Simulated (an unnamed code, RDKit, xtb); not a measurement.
# C7H7OS+: ranking a sample of isomers, part 2 of 2

A sample of isomers of C7H7OS+ (charge +1) is drawn. Aim: find which of them has the lowest free energy at 298.15 K, then its properties. The sample is small against all isomers, and the most stable one of this formula need not be in it.

xtb, the unnamed code and PySCF; isolated molecules. Earlier steps stand in the parts before.

### 10 c385b at MP2/def2-TZVPP

The input, input.yaml:

```yaml
crystal:
  periodic: [false, false, false]
  atoms:
    - symbol: C
      position_ang: [0.265359, -1.368736, 2.173054]
    - symbol: C
      position_ang: [1.370505, -0.972045, 1.246029]
    - symbol: C
      position_ang: [1.280413, 0.397060, 0.546803]
    - symbol: C
      position_ang: [0.218309, 1.296154, 0.731141]
    - symbol: C
      position_ang: [0.144092, 2.542839, 0.089085]
    - symbol: C
      position_ang: [1.116072, 2.996061, -0.785533]
    - symbol: C
      position_ang: [2.345970, 0.691141, -0.299621]
    - symbol: O
      position_ang: [2.337200, -1.654945, 1.004426]
    - symbol: S
      position_ang: [2.507056, 2.110960, -1.188476]
    - symbol: H
      position_ang: [-0.702735, -1.393682, 1.645299]
    - symbol: H
      position_ang: [0.482311, -2.364174, 2.578943]
    - symbol: H
      position_ang: [0.170545, -0.649893, 3.004165]
    - symbol: H
      position_ang: [-0.596574, 1.020396, 1.406855]
    - symbol: H
      position_ang: [-0.714565, 3.193874, 0.280038]
    - symbol: H
      position_ang: [1.047072, 3.971093, -1.280735]
    - symbol: H
      position_ang: [3.155386, -0.044423, -0.412046]
basis:
  gaussian:
    orbitals: def2-TZVPP
total_charge: 1
correlation:
  method: mp2
  frozen_orbitals: {S: 5, C: 1, H: 0, O: 1}
```

Command:

```sh
$ dft run input.yaml --threads 4 --pin off --max-ram 7830MiB --events-out events.jsonl --progress --plain --runs-dir runs
```

What it wrote:

```text
Warning: RAYON_NUM_THREADS=4 ignored (pool sized by the plan → 4); use --threads N
Functional definition: HF
  name "HF"
  exchange = exact_x
  correlation = 0
2352 factors; integrals over basis functions are off by at most 9.3e-4 eV
mean field evaluation 1: about -20165.8283 eV, gradient 5.8e1 eV
mean field evaluation 2: about -20166.4029 eV, gradient 5.8e1 eV
mean field evaluation 4: about -20175.0908 eV, gradient 6.6e0 eV
mean field evaluation 8: about -20175.2778 eV, gradient 8.4e-1 eV
mean field evaluation 16: about -20175.2835 eV, gradient 2.2e-6 eV
mean field -20175.28349686 eV, -741.4279932111 hartree, gradient 2.2e-6 eV, S^2 0.000000; 0 other end points of the search recorded, 0 dependent functions left out; unrestricted orbitals would lower it
13 core orbitals not correlated: weight in the atoms' cores, before any rotation towards them, 1.000 or more for the frozen orbitals, at most 0.000 for the correlated occupied ones
reference -20175.28349686 eV, -741.4279932111 hartree; 23, 23 occupied and 352, 352 virtual orbitals, 2352 factors
second order -40.62666503 eV of doubles, -0.00000000 eV of singles
Total energy: -20215.91016189 eV, -742.9209956133 hartree
```

It took 20 s on 4 threads of Arm Neoverse V1, shared host; peak memory 1.7 GiB.

### 11 c662a at CCSD(T)/def2-SVP

The input, input.yaml:

```yaml
crystal:
  periodic: [false, false, false]
  atoms:
    - {symbol: C, position_ang: [-1.118073, -1.065244, 0.635999]}
    - {symbol: C, position_ang: [-0.690280, 0.179915, 1.339630]}
    - {symbol: C, position_ang: [0.620373, 0.743846, 0.956919]}
    - {symbol: C, position_ang: [1.216569, 1.904854, 1.447186]}
    - {symbol: C, position_ang: [2.469083, 2.283588, 0.966480]}
    - {symbol: C, position_ang: [3.114249, 1.492477, -0.000975]}
    - {symbol: C, position_ang: [2.471548, 0.360266, -0.443022]}
    - {symbol: O, position_ang: [1.275093, 0.023501, 0.030229]}
    - {symbol: S, position_ang: [-1.566604, 0.942459, 2.493543]}
    - {symbol: H, position_ang: [-1.162699, -0.900802, -0.454675]}
    - {symbol: H, position_ang: [-0.385065, -1.874844, 0.796332]}
    - {symbol: H, position_ang: [-2.100983, -1.386465, 0.997630]}
    - {symbol: H, position_ang: [0.671869, 2.480614, 2.199378]}
    - {symbol: H, position_ang: [2.946984, 3.193369, 1.341660]}
    - {symbol: H, position_ang: [4.096155, 1.749132, -0.404908]}
    - {symbol: H, position_ang: [2.841676, -0.350026, -1.186392]}
basis:
  gaussian:
    orbitals: def2-SVP
total_charge: 1
correlation:
  method: ccsd_t
  frozen_orbitals: {S: 5, C: 1, H: 0, O: 1}
```

Command:

```sh
$ dft run input.yaml --threads 4 --pin off --max-ram 7830MiB --events-out events.jsonl --progress --plain --runs-dir runs
```

What it wrote (excerpt; [...] marks lines left out):

```text
Warning: RAYON_NUM_THREADS=4 ignored (pool sized by the plan → 4); use --threads N
[... 2 set-up lines as earlier in the session ...]
[...]
1674 factors; integrals over basis functions are off by at most 1.3e-3 eV
[...]
mean field -20160.33194647 eV, -740.8785338691 hartree, gradient 3.2e-6 eV, S^2 0.000000; 2 other end points of the search recorded, 0 dependent functions left out; unrestricted orbitals would lower it
13 core orbitals not correlated: weight in the atoms' cores, before any rotation towards them, 1.000 or more for the frozen orbitals, at most 0.000 for the correlated occupied ones
reference -20160.33194647 eV, -740.8785338691 hartree; 23, 23 occupied and 129, 129 virtual orbitals, 1674 factors
second order -33.07352263 eV of doubles, -0.00000000 eV of singles
cycle   1  -33.31407353 eV  change   -2.4e-1 eV  update   1.6e-1
[...]
cycle  10  -34.58089230 eV  change   -3.7e-5 eV  update   5.0e-5
perturbative correction -1.53331821 eV, -0.0563484048 hartree
Total energy: -20196.44615699 eV, -742.2057066263 hartree
```

Wall time 79 s (4 threads of Arm Neoverse V1, shared host); peak memory 1.9 GiB.

For c385b, c662a, c788a the log finds that unrestricted Hartree-Fock orbitals lie lower, a sign to watch the closed-shell reference there.

### 12 Free energies and the winner

Energies in kcal/mol from c385b; G adds the thermal terms to the CCSD(T)/def2-SVP + MP2/def2-TZVPP - MP2/def2-SVP energy. The columns left of the relaxed level are at the tight-binding geometries.

```tsv
label	SMILES	spin	GFN2-xTB	HF/STO-3G	r2SCAN-D4/def2-SVP	r2SCAN-D4/def2-SVP, relaxed	HF/def2-SVP	MP2/def2-SVP	CCSD(T)/def2-SVP + MP2/def2-TZVPP - MP2/def2-SVP	G	share at equilibrium	T1
c385b	CC(=O)c1ccc[s+]c1	singlet	0.0	0.0	0.0	0.0	0.0	0.0	0.0	0.0	100.0 %	0.016
c662a	CC(=S)c1cccc[o+]1	singlet	-4.1	10.5	11.8	11.2	11.9	13.7	16.6	17.6	< 0.1 %	0.016
c788a	C=COc1cccc[s+]1	singlet	0.0	12.5	15.6	15.5	19.3	22.6	18.5	18.7	< 0.1 %	0.017
```

Lowest found: c385b, `CC(=O)c1ccc[s+]c1`, a singlet. Bond lengths: C1–C2 1.496 Å, C2–C3 1.540 Å, C3–C4 1.404 Å, C4–C5 1.404 Å, C5–C6 1.384 Å, C3–C7 1.392 Å, C2–O8 1.208 Å, C6–S9 1.697 Å, C7–S9 1.683 Å, C1–H10 1.103 Å, C1–H11 1.097 Å, C1–H12 1.103 Å, C4–H13 1.094 Å, C5–H14 1.094 Å, C6–H15 1.096 Å, C7–H16 1.099 Å. Some angles: C1–C2–C3 118.3°, C1–C2–O8 124.4°, C3–C2–O8 117.3°, C2–C3–C4 123.6°, C2–C3–C7 114.8°, C4–C3–C7 121.6°, C3–C4–C5 123.3°, C4–C5–C6 122.9°, C5–C6–S9 123.7°, C3–C7–S9 124.9°.

```xyz
16

C     0.2654   -1.3687    2.1731
C     1.3705   -0.9720    1.2460
C     1.2804    0.3971    0.5468
C     0.2183    1.2962    0.7311
C     0.1441    2.5428    0.0891
C     1.1161    2.9961   -0.7855
C     2.3460    0.6911   -0.2996
O     2.3372   -1.6549    1.0044
S     2.5071    2.1110   -1.1885
H    -0.7027   -1.3937    1.6453
H     0.4823   -2.3642    2.5789
H     0.1705   -0.6499    3.0042
H    -0.5966    1.0204    1.4069
H    -0.7146    3.1939    0.2800
H     1.0471    3.9711   -1.2807
H     3.1554   -0.0444   -0.4120
```

### 13 Summary of results

This closing draws on all 2 parts.

| quantity | value |
| --- | --- |
| lowest structure found | CC(=O)c1ccc[s+]c1, singlet |
| next finalist | CC(=S)c1cccc[o+]1, singlet, 17.6 kcal/mol higher in G |
| share at equilibrium, among the finalists | 100.0 % |
| funnel | 24 starts, 22 minima at GFN2-xTB, 17 screening runs, 3 relaxed, 3 ranked |

`CC(=O)c1ccc[s+]c1` comes out lowest. Among the finalists first place is clear (17.6 kcal/mol); structures outside the list aren't covered. HF/STO-3G, r2SCAN-D4/def2-SVP, r2SCAN-D4/def2-SVP, relaxed, HF/def2-SVP and MP2/def2-SVP already put its bonding pattern lowest among the structures in one piece; GFN2-xTB favours the singlet CC(=S)c1cccc[o+]1. Lowest found is not proven lowest: the search is finite, and each finalist counts with one conformer. Only 12 drawn patterns were tried, so whole families of isomers are missing, and the result ranks this sample alone.
